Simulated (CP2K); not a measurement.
# GFN1-xTB run of C2H6Te (SMILES C[Te]C)

Aim: the energy change on altering one bond length of C2H6Te at GFN1-xTB, from 2 runs. 

The calculation is run with CP2K 2026.2.

3 further runs of the same task are left out: 1 that didn't finish, 2 set aside as unsound or not needed.

### Step 1. The structure to begin with

C2H6Te has 9 atoms, charge 0, and is taken as a singlet. As SMILES, `C[Te]C`. Geometry: relaxed at PBE0-D4/def2-TZVP.

Bond lengths: C1–Te2 2.136 Å, Te2–C3 2.136 Å, C1–H4 1.088 Å, C1–H5 1.089 Å, C1–H6 1.088 Å, C3–H7 1.088 Å, C3–H8 1.089 Å, C3–H9 1.088 Å. Some angles: C1–Te2–C3 94.5°, Te2–C1–H4 109.8°, Te2–C1–H5 107.3°, Te2–C1–H6 109.8°, Te2–C3–H7 109.8°, Te2–C3–H8 107.3°, Te2–C3–H9 109.8°, H4–C1–H5 109.5°, H4–C1–H6 110.7°, H5–C1–H6 109.5°.

### Step 2. The energy at GFN1-xTB

Contents of qs.inp:

```
&GLOBAL
  PROJECT qs
  RUN_TYPE ENERGY
  PRINT_LEVEL MEDIUM
&END

&FORCE_EVAL
  METHOD Quickstep
  &DFT
    &QS
      METHOD XTB
      EPS_DEFAULT 1.0E-10
      &XTB
        GFN_TYPE 1
        CHECK_ATOMIC_CHARGES F
      &END
    &END
    &POISSON
      PERIODIC NONE
      POISSON_SOLVER ANALYTIC
    &END
    &SCF
      SCF_GUESS ATOMIC
      EPS_SCF 1.0E-06
      MAX_SCF 100
      ADDED_MOS 8
      &DIAGONALIZATION
        ALGORITHM STANDARD
      &END
      &MIXING
        METHOD BROYDEN_MIXING
        ALPHA 0.3
        NBUFFER 8
      &END
    &END
    # extra output
    &PRINT
      &MOMENTS
        PERIODIC F
        REFERENCE COM
        MAX_MOMENT 1
      &END
      &MO ON
        ENERGIES T
        OCCUPATION_NUMBERS T
        NDIGITS 6
        &EACH
          QS_SCF 0
        &END
        ADD_LAST NUMERIC
      &END
      &HIRSHFELD OFF
      &END
    &END
  &END
  # structure
  &SUBSYS
    &CELL
      ABC 15.1 15.6 15.4
      PERIODIC NONE
    &END
    &COORD
      SCALED T
      C    0.43803642   0.56558333   0.43958442
      Te   0.57186424   0.52407051   0.45550649
      C    0.54130132   0.43398077   0.55558442
      H    0.39681788   0.51179487   0.41977922
      H    0.43775166   0.61426282   0.38886364
      H    0.41388411   0.59330769   0.49995455
      H    0.49573841   0.38573718   0.53088312
      H    0.60318212   0.40343590   0.57468831
      H    0.51285762   0.46716667   0.61113636
    &END
  &END
&END
```

Run with:

```sh
$ OMP_NUM_THREADS=1 cp2k.psmp qs.inp > qs.out
```

Standard output:

```text
CP2K| version string:                                       CP2K version 2026.2
[...]
 GLOBAL| Method name                                                        CP2K
[...]
 GLOBAL| Run type                                                         ENERGY
[...]
                             - Atoms:                                          9
[...]
                             - Spherical basis functions:                     29
[...]
 Number of electrons:                                                         20
[...]
     1 NoMix/Diag. 0.30E+00    0.0     0.12170822       -11.2219484001 -1.12E+01
[...]
    14 Broy./Diag. 0.30E+00    0.0     0.00000056       -11.2234449491  1.75E-08
  *** SCF run converged in    14 steps ***
[...]
 TB_DIPOLE| Moment [Debye]          0.23064806       0.07035327      -0.12050777
 TB_DIPOLE| Derivative [a.u.]       0.00000000       0.00000000       0.00000000
[...]
 ENERGY| Total FORCE_EVAL ( QS ) energy [hartree]            -11.223444949111387
[...]
```

Wall time 1.4 s (1 thread of AMD EPYC 7R43 (Zen 3), shared host); peak memory 0.19 GiB.

### Step 3. The distorted shape, same level

Contents of qs.inp:

```
&GLOBAL
  PROJECT qs
  RUN_TYPE ENERGY
  PRINT_LEVEL MEDIUM
&END GLOBAL

&FORCE_EVAL
  METHOD QS
  &DFT
    CHARGE 0
    MULTIPLICITY 1
    # Quickstep
    &QS
      METHOD XTB
      EPS_DEFAULT 1.0E-10
      &XTB
        GFN_TYPE 1
        CHECK_ATOMIC_CHARGES F
      &END XTB
    &END QS
    # no periodic images
    &POISSON
      PERIODIC NONE
      POISSON_SOLVER ANALYTIC
    &END POISSON
    &SCF
      SCF_GUESS ATOMIC
      EPS_SCF 1.0E-06
      MAX_SCF 100
      ADDED_MOS 8
      &DIAGONALIZATION
        ALGORITHM STANDARD
      &END DIAGONALIZATION
      &MIXING
        METHOD BROYDEN_MIXING
        ALPHA 0.3
        NBUFFER 8
      &END MIXING
    &END SCF
    &PRINT
      &MOMENTS
        PERIODIC F
        REFERENCE COM
        MAX_MOMENT 1
      &END MOMENTS
      &MO ON
        ENERGIES T
        OCCUPATION_NUMBERS T
        NDIGITS 6
        &EACH
          QS_SCF 0
        &END EACH
        ADD_LAST NUMERIC
      &END MO
      &HIRSHFELD OFF
      &END HIRSHFELD
    &END PRINT
  &END DFT
  # structure
  &SUBSYS
    # vacuum box
    &CELL
      ABC [angstrom] 15.3 15.6 15.4
      PERIODIC NONE
    &END CELL
    &COORD
      SCALED T
      C    0.43274016   0.56558333   0.43958442
      Te   0.56481859   0.52407051   0.45550649
      C    0.53465520   0.43398077   0.55558442
      H    0.39206042   0.51179487   0.41977922
      H    0.43245912   0.61426282   0.38886364
      H    0.40890356   0.59330769   0.49995455
      H    0.48968788   0.38573718   0.53088312
      H    0.60793958   0.39732788   0.57850851
      H    0.50658330   0.46716667   0.61113636
    &END COORD
  &END SUBSYS
&END FORCE_EVAL
```

Run with:

```sh
$ OMP_NUM_THREADS=1 cp2k.psmp -i qs.inp -o qs.out
```

Standard output:

```text
CP2K| version string:                                       CP2K version 2026.2
[...]
 GLOBAL| Method name                                                        CP2K
[...]
 GLOBAL| Run type                                                         ENERGY
[...]
                             - Atoms:                                          9
[...]
                             - Spherical basis functions:                     29
[...]
 Number of electrons:                                                         20
[...]
     1 NoMix/Diag. 0.30E+00    0.0     0.11865472       -11.2015428277 -1.12E+01
[...]
    21 Broy./Diag. 0.30E+00    0.0     0.00000009       -11.2028857527  6.81E-08
  *** SCF run converged in    21 steps ***
[...]
 TB_DIPOLE| Moment [Debye]          0.15246907       0.10970485      -0.14460273
 TB_DIPOLE| Derivative [a.u.]       0.00000000       0.00000000       0.00000000
[...]
 ENERGY| Total FORCE_EVAL ( QS ) energy [hartree]            -11.202885752681217
[...]
```

Wall time 1.4 s (1 thread of AMD EPYC 7R43 (Zen 3), shared host); peak memory 0.19 GiB.

### Step 4. Outcome

Level: GFN1-xTB.

```
                                                         quantity         value
                                        first shape: total energy  -11.22344 Eh
           first shape: dipole moment (from atomic charges alone)        0.27 D
                                         first shape: HOMO energy      -9.82 eV
                                         first shape: LUMO energy      -6.00 eV
                                       first shape: HOMO–LUMO gap       3.82 eV
                                   first shape: dispersion energy  -6.79 kJ/mol
                                    distorted shape: total energy  -11.20289 Eh
       distorted shape: dipole moment (from atomic charges alone)        0.24 D
                                     distorted shape: HOMO energy      -9.84 eV
                                     distorted shape: LUMO energy      -5.99 eV
                                   distorted shape: HOMO–LUMO gap       3.85 eV
                               distorted shape: dispersion energy  -6.81 kJ/mol
energy change with the C3–H8 bond stretched from 1.089 to 1.307 Å      0.559 eV
```

What this shows: With the C3–H8 bond stretched from 1.089 to 1.307 Å the energy rises by 0.56 eV (54.0 kJ/mol). The first shape isn't relaxed at this level, so the change isn't measured from a minimum. The dipole (first shape) comes from point charges on the atoms alone, without atomic dipoles, so it is partial. The dipole (distorted shape) comes from point charges on the atoms alone, without atomic dipoles, so it is partial.
